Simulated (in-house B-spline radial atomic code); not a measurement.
# Hs⁴⁶⁺: partial-wave convergence of RPA

Question: how well does an (l+1/2)^-4 tail repair a low cut on the partial waves for Hs⁴⁶⁺ (PBE0 start)?

The numbers are computed with an in-house B-spline radial atomic code, version 1 (RPA, second order, AC-SOSEX and G0W0 (contour deformation) on a scalar-relativistic mean field, all electrons; no spin-orbit coupling, Breit or QED terms, no two-electron picture change), except any that are marked as measured or tabulated.

## Step 1: What is computed

| Quantity | Value |
| --- | --- |
| element | hassium (Z = 108) |
| charge | +46 |
| electrons | 62 |
| configuration | [Kr] 4d10 4f14 5s2 (taken from the isoelectronic series) |
| Hamiltonian | scalar-relativistic (spin-free one-electron X2C), finite nucleus |
| values of lmax | 5, 6, 7, 8, 9, 10, 11 |

The outer shells:

Hs46+
```
[Kr] core
4d [↑↓][↑↓][↑↓][↑↓][↑↓]
4f [↑↓][↑↓][↑↓][↑↓][↑↓][↑↓][↑↓]
5s [↑↓]
```

## Step 2: Lmax = 5

Settings, as recorded:

```ini
Z = 108
electrons = 62.0
configuration = [Kr] 4d10 4f14 5s2
hamiltonian = x2c
method = pbe0
lmax = 5
rms_radius = 5.966643181944908
spin_polarised = False
box_radius = 2.23
intervals = 60
```

On the command line:

```console
$ python run_gw.py task.json out
```

One command runs all members of the session, one after another, from task.json.

From the run's result record (rounded, not every field):

```text
{
  "status": "converged",
  "energies [hartree]": {
    "mean_field": -41432.52669,
    "exx_total": -41422.76271,
    "exchange": -581.8827319,
    "rpa": -6.2666732,
    "rpa_summed": -5.347061,
    "direct_second_order": -6.6421048,
    "second_order_exchange": 1.6377562,
    "sosex": 1.5958004
  },
  "rpa_by_multipole [hartree]": [-1.4266, -2.06784, -0.971647, -0.519286, -0.229199, -0.0948768, -0.0286919, -0.00794413, -0.000974102],
  "polarisability [bohr^3: independent particles, RPA]": [0.0384294, 0.0304783],
  "gap [hartree]": 10.04323,
  "levels [hartree]": [
    {"name": "5s", "occ": 1, "e": -79.1667, "sx": -3.703518, "vxc": -3.33099, "sc": -0.1338258, "z": 0.9961414, "qp": -79.69303, "tail": -0.019974},
    {"name": "4f", "occ": 1, "e": -91.73848, "sx": -7.75638, "vxc": -6.402732, "sc": 0.1336714, "z": 0.9941307, "qp": -92.97995, "tail": -0.02149485},
    {"name": "4d", "occ": 1, "e": -110.4032, "sx": -8.653458, "vxc": -6.729978, "sc": 0.2656787, "z": 0.9879744, "qp": -112.0728, "tail": -0.01174371},
    {"name": "4p", "occ": 1, "e": -131.3828, "sx": -9.926171, "vxc": -7.386791, "sc": 0.4045746, "z": 0.966085, "qp": -133.4943, "tail": 0.02328294},
    {"name": "5p", "occ": 0, "e": -69.12347, "sx": -1.75069, "vxc": -2.489375, "sc": -0.09713667, "z": 0.9958296, "qp": -68.50022, "tail": -0.01830282}
  ]
}
```

Run time: 1.8 s. Hardware: 1 thread, shared host.

In the record, exx_total is the Hartree-Fock functional on the start's orbitals, rpa_summed the RPA energy up to lmax and rpa the same with the tail beyond it, gap the smallest same-spin excitation energy of the start. For a level, e is the start's value, sx and sc the exchange and correlation self-energies, vxc the start's own term, z the quasi-particle weight, and qp = e + sx − vxc + sc + tail. Deeper levels of weight under 0.85 meet poles of the self-energy and are not shown.

Highest level 5s: -2154.24 eV in the start, -2168.56 eV after G0W0, weight 1.00.

The largest part of the RPA energy comes from multipole 1 (39 % of the sum).

## Step 3: Lmax = 6

Changes to the settings of step 2:

```diff
@@ -5,3 +5,3 @@
 method = pbe0
-lmax = 5
+lmax = 6
 rms_radius = 5.966643181944908
```

From the record:

```text
{
  "status": "converged",
  "energies [hartree]": {
    "mean_field": -41432.52669,
    "exx_total": -41422.76271,
    "exchange": -581.8827319,
    "rpa": -6.2783383,
    "rpa_summed": -5.6897762,
    "direct_second_order": -6.6433736,
    "second_order_exchange": 1.6936848,
    "sosex": 1.6516034
  },
  "rpa_by_multipole [hartree]": [-1.4266, -2.06784, -0.971647, -0.652401, -0.323048, -0.161941, -0.0607701, -0.0210081, -0.00399101, -0.000528605],
  "polarisability [bohr^3: independent particles, RPA]": [0.0384294, 0.0304783],
  "gap [hartree]": 10.04323,
  "levels [hartree]": [
    {"name": "5s", "occ": 1, "e": -79.1667, "sx": -3.703518, "vxc": -3.33099, "sc": -0.1395922, "z": 0.9961178, "qp": -79.68872, "tail": -0.009902776},
    {"name": "4f", "occ": 1, "e": -91.73848, "sx": -7.75638, "vxc": -6.402732, "sc": 0.1206913, "z": 0.9940792, "qp": -92.99373, "tail": -0.02229022},
    {"name": "4d", "occ": 1, "e": -110.4032, "sx": -8.653458, "vxc": -6.729978, "sc": 0.2580871, "z": 0.9879384, "qp": -112.0816, "tail": -0.01303702},
    {"name": "4p", "occ": 1, "e": -131.3828, "sx": -9.926171, "vxc": -7.386791, "sc": 0.3968771, "z": 0.9662267, "qp": -133.5385, "tail": -0.01321997},
    {"name": "5p", "occ": 0, "e": -69.12347, "sx": -1.75069, "vxc": -2.489375, "sc": -0.102435, "z": 0.9958072, "qp": -68.49632, "tail": -0.009098832}
  ]
}
```

Run time: 2.1 s. Hardware: 1 thread, shared host.

The 5s level moves from -2154.24 to -2168.44 eV (weight 1.00).

## Step 4: Lmax = 7

Changes to the settings of step 3:

```diff
@@ -5,3 +5,3 @@
 method = pbe0
-lmax = 6
+lmax = 7
 rms_radius = 5.966643181944908
```

From the record:

```text
{
  "status": "converged",
  "energies [hartree]": {
    "mean_field": -41432.52669,
    "exx_total": -41422.76271,
    "exchange": -581.8827319,
    "rpa": -6.2604224,
    "rpa_summed": -5.8772395,
    "direct_second_order": -6.6209462,
    "second_order_exchange": 1.7092705,
    "sosex": 1.667318
  },
  "rpa_by_multipole [hartree]": [-1.4266, -2.06784, -0.971647, -0.652401, -0.389585, -0.215562, -0.0990537, -0.040521, -0.0113904, -0.0023181, -0.000319598],
  "polarisability [bohr^3: independent particles, RPA]": [0.0384294, 0.0304783],
  "gap [hartree]": 10.04323,
  "levels [hartree]": [
    {"name": "5s", "occ": 1, "e": -79.1667, "sx": -3.703518, "vxc": -3.33099, "sc": -0.142715, "z": 0.9961098, "qp": -79.68832, "tail": -0.006382928},
    {"name": "4f", "occ": 1, "e": -91.73848, "sx": -7.75638, "vxc": -6.402732, "sc": 0.1133076, "z": 0.9940606, "qp": -92.99391, "tail": -0.0150922},
    {"name": "4d", "occ": 1, "e": -110.4032, "sx": -8.653458, "vxc": -6.729978, "sc": 0.2518745, "z": 0.9879238, "qp": -112.0875, "tail": -0.0126989},
    {"name": "4p", "occ": 1, "e": -131.3828, "sx": -9.926171, "vxc": -7.386791, "sc": 0.3914067, "z": 0.9663169, "qp": -133.5419, "tail": -0.01118213},
    {"name": "5p", "occ": 0, "e": -69.12347, "sx": -1.75069, "vxc": -2.489375, "sc": -0.1049965, "z": 0.9957997, "qp": -68.49502, "tail": -0.005235779}
  ]
}
```

Run time: 2.3 s. Hardware: 1 thread, shared host.

Highest level 5s: -2154.24 eV in the start, -2168.43 eV after G0W0, weight 1.00.

## Step 5: Lmax = 8

Changes to the settings of step 4:

```diff
@@ -5,3 +5,3 @@
 method = pbe0
-lmax = 7
+lmax = 8
 rms_radius = 5.966643181944908
```

From the record:

```text
{
  "status": "converged",
  "energies [hartree]": {
    "mean_field": -41432.52669,
    "exx_total": -41422.76271,
    "exchange": -581.8827319,
    "rpa": -6.2436402,
    "rpa_summed": -5.985891,
    "direct_second_order": -6.6026356,
    "second_order_exchange": 1.7113708,
    "sosex": 1.6694828
  },
  "rpa_by_multipole [hartree]": [-1.4266, -2.06784, -0.971647, -0.652401, -0.389585, -0.253133, -0.12951, -0.0637358, -0.0229164, -0.00685828, -0.00145581, -0.00020651],
  "polarisability [bohr^3: independent particles, RPA]": [0.0384294, 0.0304783],
  "gap [hartree]": 10.04323,
  "levels [hartree]": [
    {"name": "5s", "occ": 1, "e": -79.1667, "sx": -3.703518, "vxc": -3.33099, "sc": -0.144367, "z": 0.9961067, "qp": -79.68751, "tail": -0.003918996},
    {"name": "4f", "occ": 1, "e": -91.73848, "sx": -7.75638, "vxc": -6.402732, "sc": 0.108438, "z": 0.9940526, "qp": -92.99524, "tail": -0.01155171},
    {"name": "4d", "occ": 1, "e": -110.4032, "sx": -8.653458, "vxc": -6.729978, "sc": 0.2479651, "z": 0.9879182, "qp": -112.088, "tail": -0.009274336},
    {"name": "4p", "occ": 1, "e": -131.3828, "sx": -9.926171, "vxc": -7.386791, "sc": 0.3874186, "z": 0.9663836, "qp": -133.5442, "tail": -0.009460905},
    {"name": "5p", "occ": 0, "e": -69.12347, "sx": -1.75069, "vxc": -2.489375, "sc": -0.1064554, "z": 0.9957967, "qp": -68.4947, "tail": -0.003461083}
  ]
}
```

Wall time 2.8 s (1 thread, shared host).

G0W0 moves 5s down by 14.2 eV, to -2168.41 eV.

## Step 6: Lmax = 9

Changes to the settings of step 5:

```diff
@@ -5,3 +5,3 @@
 method = pbe0
-lmax = 8
+lmax = 9
 rms_radius = 5.966643181944908
```

From the record:

```text
{
  "status": "converged",
  "energies [hartree]": {
    "mean_field": -41432.52669,
    "exx_total": -41422.76271,
    "exchange": -581.8827319,
    "rpa": -6.2265386,
    "rpa_summed": -6.0509042,
    "direct_second_order": -6.5847789,
    "second_order_exchange": 1.7077949,
    "sosex": 1.6659833
  },
  "rpa_by_multipole [hartree]": [-1.4266, -2.06784, -0.971647, -0.652401, -0.389585, -0.253133, -0.15112, -0.0821046, -0.0368746, -0.0140915, -0.00440208, -0.000963944, -0.00013982],
  "polarisability [bohr^3: independent particles, RPA]": [0.0384294, 0.0304783],
  "gap [hartree]": 10.04323,
  "levels [hartree]": [
    {"name": "5s", "occ": 1, "e": -79.1667, "sx": -3.703518, "vxc": -3.33099, "sc": -0.1453286, "z": 0.9961054, "qp": -79.68715, "tail": -0.00259791},
    {"name": "4f", "occ": 1, "e": -91.73848, "sx": -7.75638, "vxc": -6.402732, "sc": 0.1054422, "z": 0.9940488, "qp": -92.99478, "tail": -0.008093294},
    {"name": "4d", "occ": 1, "e": -110.4032, "sx": -8.653458, "vxc": -6.729978, "sc": 0.2453378, "z": 0.9879157, "qp": -112.0885, "tail": -0.007097848},
    {"name": "4p", "occ": 1, "e": -131.3828, "sx": -9.926171, "vxc": -7.386791, "sc": 0.3851071, "z": 0.9664227, "qp": -133.5433, "tail": -0.006244379},
    {"name": "5p", "occ": 0, "e": -69.12347, "sx": -1.75069, "vxc": -2.489375, "sc": -0.1072967, "z": 0.9957954, "qp": -68.49435, "tail": -0.00227261}
  ]
}
```

Run time: 3.2 s. Hardware: 1 thread, shared host.

Highest level 5s: -2154.24 eV in the start, -2168.40 eV after G0W0, weight 1.00.

## Step 7: Lmax = 10

Changes to the settings of step 6:

```diff
@@ -5,3 +5,3 @@
 method = pbe0
-lmax = 9
+lmax = 10
 rms_radius = 5.966643181944908
```

From the record:

```text
{
  "status": "converged",
  "energies [hartree]": {
    "mean_field": -41432.52669,
    "exx_total": -41422.76271,
    "exchange": -581.8827319,
    "rpa": -6.2147459,
    "rpa_summed": -6.0915442,
    "direct_second_order": -6.5726749,
    "second_order_exchange": 1.7042221,
    "sosex": 1.6624492
  },
  "rpa_by_multipole [hartree]": [-1.4266, -2.06784, -0.971647, -0.652401, -0.389585, -0.253133, -0.15112, -0.0953172, -0.048041, -0.0229821, -0.00915578, -0.00295827, -0.000663987, -9.80786e-05],
  "polarisability [bohr^3: independent particles, RPA]": [0.0384294, 0.0304783],
  "gap [hartree]": 10.04323,
  "levels [hartree]": [
    {"name": "5s", "occ": 1, "e": -79.1667, "sx": -3.703518, "vxc": -3.33099, "sc": -0.1459275, "z": 0.9961047, "qp": -79.68697, "tail": -0.001815638},
    {"name": "4f", "occ": 1, "e": -91.73848, "sx": -7.75638, "vxc": -6.402732, "sc": 0.1034697, "z": 0.9940469, "qp": -92.99464, "tail": -0.005979446},
    {"name": "4d", "occ": 1, "e": -110.4032, "sx": -8.653458, "vxc": -6.729978, "sc": 0.2437356, "z": 0.9879145, "qp": -112.0878, "tail": -0.004857262},
    {"name": "4p", "occ": 1, "e": -131.3828, "sx": -9.926171, "vxc": -7.386791, "sc": 0.3836747, "z": 0.9664471, "qp": -133.5428, "tail": -0.004342393},
    {"name": "5p", "occ": 0, "e": -69.12347, "sx": -1.75069, "vxc": -2.489375, "sc": -0.1078166, "z": 0.9957948, "qp": -68.49418, "tail": -0.001576147}
  ]
}
```

Run time: 3.5 s. Hardware: 1 thread, shared host.

Highest level 5s: -2154.24 eV in the start, -2168.39 eV after G0W0, weight 1.00.

## Step 8: Lmax = 11

Changes to the settings of step 7:

```diff
@@ -5,3 +5,3 @@
 method = pbe0
-lmax = 10
+lmax = 11
 rms_radius = 5.966643181944908
```

From the record:

```text
{
  "status": "converged",
  "energies [hartree]": {
    "mean_field": -41432.52669,
    "exx_total": -41422.76271,
    "exchange": -581.8827319,
    "rpa": -6.2058367,
    "rpa_summed": -6.1177453,
    "direct_second_order": -6.5636114,
    "second_order_exchange": 1.7009118,
    "sosex": 1.6591681
  },
  "rpa_by_multipole [hartree]": [-1.4266, -2.06784, -0.971647, -0.652401, -0.389585, -0.253133, -0.15112, -0.0953172, -0.0560777, -0.0301435, -0.0150753, -0.00620069, -0.00206071, -0.000471829, -7.07646e-05],
  "polarisability [bohr^3: independent particles, RPA]": [0.0384294, 0.0304783],
  "gap [hartree]": 10.04323,
  "levels [hartree]": [
    {"name": "5s", "occ": 1, "e": -79.1667, "sx": -3.703518, "vxc": -3.33099, "sc": -0.14632, "z": 0.9961044, "qp": -79.68687, "tail": -0.00131953},
    {"name": "4f", "occ": 1, "e": -91.73848, "sx": -7.75638, "vxc": -6.402732, "sc": 0.1022313, "z": 0.9940459, "qp": -92.99406, "tail": -0.004163636},
    {"name": "4d", "occ": 1, "e": -110.4032, "sx": -8.653458, "vxc": -6.729978, "sc": 0.2427042, "z": 0.9879139, "qp": -112.0875, "tail": -0.003468128},
    {"name": "4p", "occ": 1, "e": -131.3828, "sx": -9.926171, "vxc": -7.386791, "sc": 0.382741, "z": 0.966463, "qp": -133.5426, "tail": -0.003139385},
    {"name": "5p", "occ": 0, "e": -69.12347, "sx": -1.75069, "vxc": -2.489375, "sc": -0.1081551, "z": 0.9957945, "qp": -68.49408, "tail": -0.001138257}
  ]
}
```

Wall time 3.8 s (1 thread, shared host).

G0W0 moves 5s down by 14.2 eV, to -2168.39 eV.

## Step 9: All runs in one table

```
lmax  level  mean field (eV)  G0W0 (eV)  weight  RPA (hartree)  RPA to lmax (hartree)  α, direct RPA (bohr³)   time
   5     5s         -2154.24   -2168.56   0.996       -6.26667               -5.34706                0.03048  1.8 s
   6     5s         -2154.24   -2168.44   0.996       -6.27834               -5.68978                0.03048  2.1 s
   7     5s         -2154.24   -2168.43   0.996       -6.26042               -5.87724                0.03048  2.3 s
   8     5s         -2154.24   -2168.41   0.996       -6.24364               -5.98589                0.03048  2.8 s
   9     5s         -2154.24   -2168.40   0.996       -6.22654               -6.05090                0.03048  3.2 s
  10     5s         -2154.24   -2168.39   0.996       -6.21475               -6.09154                0.03048  3.5 s
  11     5s         -2154.24   -2168.39   0.996       -6.20584               -6.11775                0.03048  3.8 s
```

Times are single runs on a shared host.

## Step 10: Summary of results

| quantity | value |
| --- | --- |
| highest level, mean field (range over the runs) | -2154.24 eV |
| highest level, G0W0 (range over the runs) | -2168.56 to -2168.39 eV |
| RPA correlation energy | -6.278 to -6.206 hartree |
| RPA+SOSEX | -4.6709 to -4.5467 hartree |

At lmax = 5 the plain sum holds 86.2 % of the last extrapolated value, at lmax = 11 it holds 98.6 %. With the tail added, the runs differ from the last by up to 1.2 %, and from lmax = 9 on all values lie within 0.5 % of the last; the plain sum never reaches 99 %. The extrapolated value still moves by 8.9 millihartree in the last step, so it is not yet converged and the tail overshoots at low cuts. The G0W0 level varies by 0.17 eV over the range. The time rises from 1.8 s to 3.8 s.
